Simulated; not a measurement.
# GeSiH4O2 (SMILES [OH][Ge][O][SiH3]) at HF/STO-3G

Aim: the energy change on altering one bond length of GeSiH4O2 at HF/STO-3G, from 2 runs. 

The calculation is run with an electronic-structure code.

72 further runs of the same task are left out: 72 set aside as unsound or not needed.

### Step 1. The molecule

The species is GeSiH4O2 (8 atoms), meant as a singlet with charge 0. As SMILES, `[OH][Ge][O][SiH3]`. Geometry: relaxed at PBE0-D4/def2-TZVP. This is one conformer, not always the lowest.

Bond lengths: O1–Ge2 1.774 Å, Ge2–O3 1.800 Å, O3–Si4 1.640 Å, O1–H5 0.964 Å, Si4–H6 1.486 Å, Si4–H7 1.490 Å, Si4–H8 1.486 Å. Angles: O1–Ge2–O3 96.3°, Ge2–O3–Si4 137.6°, Ge2–O1–H5 112.5°, O3–Si4–H6 109.6°, O3–Si4–H7 110.8°, O3–Si4–H8 109.6°, H6–Si4–H7 108.8°, H6–Si4–H8 109.2°, H7–Si4–H8 108.8°.

### Step 2. A single-point energy at HF/STO-3G

molecule.yaml reads:

```yaml
crystal:
  periodic: [false, false, false]
  atoms:
    - {symbol: O, position_ang: [1.410100, 2.505300, 0.149500]}
    - {symbol: Ge, position_ang: [1.623900, 0.902600, -0.581400]}
    - {symbol: O, position_ang: [0.084300, 0.200200, 0.031000]}
    - {symbol: Si, position_ang: [-0.715100, -1.229100, -0.056600]}
    - {symbol: H, position_ang: [0.587200, 2.577300, 0.646600]}
    - {symbol: H, position_ang: [-2.046000, -1.018000, -0.682500]}
    - {symbol: H, position_ang: [0.048600, -2.214700, -0.872700]}
    - {symbol: H, position_ang: [-0.900800, -1.780800, 1.310300]}
basis:
  gaussian: {orbitals: STO-3G}
hamiltonian: {xc: hf}
accuracy: high
output: {orbitals: {seedname: orbitals}}
```

Command:

```sh
$ dft run molecule.yaml --threads 1 --pin off --max-ram 3480MiB --events-out events.jsonl --progress --plain --runs-dir runs
```

The log of the run:

```text
Warning: RAYON_NUM_THREADS=1 ignored (pool sized by the plan → 1); use --threads N
Functional definition: HF
  name "HF"
  exchange = exact_x
  correlation = 0
721 factors; integrals over basis functions are off by at most 1.8e-8 eV
mean field evaluation 1: about -67682.5854 eV, gradient 2.7e1 eV
mean field evaluation 2: about -67682.6841 eV, gradient 2.7e1 eV
mean field evaluation 4: about -67685.4890 eV, gradient 1.8e0 eV
mean field evaluation 8: about -67685.5065 eV, gradient 5.3e-2 eV
mean field -67685.50656487 eV, -2487.3964873750 hartree, gradient 9.8e-9 eV, S^2 0.000000; 0 other end points of the search recorded, 0 dependent functions left out
reference -67685.50656487 eV, -2487.3964873750 hartree; 33, 33 occupied and 8, 8 virtual orbitals, 721 factors
Total energy: -67685.50656487 eV, -2487.3964873750 hartree
```

It took 0.56 s on 1 thread of Arm Neoverse V1, shared host; peak memory 0.093 GiB.

### Step 3. The distorted shape

input.yaml reads:

```yaml
crystal:
  periodic: [false, false, false]
  atoms:
    - symbol: O
      position_ang: [2.474780, 2.336426, 0.650201]
    - symbol: Ge
      position_ang: [2.688580, 0.733726, -0.080699]
    - symbol: O
      position_ang: [1.148980, 0.031326, 0.531701]
    - symbol: Si
      position_ang: [0.349580, -1.397974, 0.444101]
    - symbol: H
      position_ang: [1.651880, 2.408426, 1.147301]
    - symbol: H
      position_ang: [-2.046000, -1.018000, -0.682500]
    - symbol: H
      position_ang: [1.113280, -2.383574, -0.371999]
    - symbol: H
      position_ang: [0.163880, -1.949674, 1.811001]
basis:
  gaussian:
    orbitals: STO-3G
hamiltonian:
  xc: hf
accuracy: high
output: {orbitals: {seedname: orbitals}}
```

Command:

```sh
$ dft run input.yaml --threads 1 --pin off --max-ram 3480MiB --events-out events.jsonl --progress --plain --runs-dir runs
```

The log of the run:

```text
Warning: RAYON_NUM_THREADS=1 ignored (pool sized by the plan → 1); use --threads N
Functional definition: HF
  name "HF"
  exchange = exact_x
  correlation = 0
717 factors; integrals over basis functions are off by at most 3.9e-8 eV
mean field evaluation 1: about -67673.9006 eV, gradient 3.0e1 eV
mean field evaluation 2: about -67673.9957 eV, gradient 3.0e1 eV
mean field evaluation 4: about -67678.8585 eV, gradient 2.1e0 eV
mean field evaluation 8: about -67678.8906 eV, gradient 1.2e-4 eV
mean field evaluation 16: about -67672.0782 eV, gradient 6.8e0 eV
mean field -67678.88423722 eV, -2487.1531213226 hartree, gradient 1.7e-8 eV, S^2 0.000000; 0 other end points of the search recorded, 0 dependent functions left out
reference -67678.88423722 eV, -2487.1531213226 hartree; 33, 33 occupied and 8, 8 virtual orbitals, 717 factors
Total energy: -67678.88423722 eV, -2487.1531213226 hartree
```

Run time: 0.6 s. Hardware: 1 thread of Arm Neoverse V1, shared host; peak memory 0.093 GiB.

### Step 4. What came out

At HF/STO-3G:

```
                                                          quantity           value
                                         first shape: total energy  -2487.39649 Eh
                                          first shape: HOMO energy        -6.57 eV
                                          first shape: LUMO energy         5.83 eV
                                        first shape: HOMO–LUMO gap        12.39 eV
                                     distorted shape: total energy  -2487.15312 Eh
                                      distorted shape: HOMO energy        -5.12 eV
                                      distorted shape: LUMO energy         4.08 eV
                                    distorted shape: HOMO–LUMO gap         9.21 eV
energy change with the Si4–H6 bond stretched from 1.486 to 2.674 Å        6.622 eV
```

One bond (distorted shape) is far stretched, which a spin-restricted single reference describes badly; a broken-symmetry solution may lie lower. With the Si4–H6 bond stretched from 1.486 to 2.674 Å the energy rises by 6.62 eV (153 kcal/mol). The first shape isn't relaxed at this level, so the change isn't measured from a minimum. A restricted reference can't describe the breaking bond well at this length. The minimal basis adds a large error of its own.
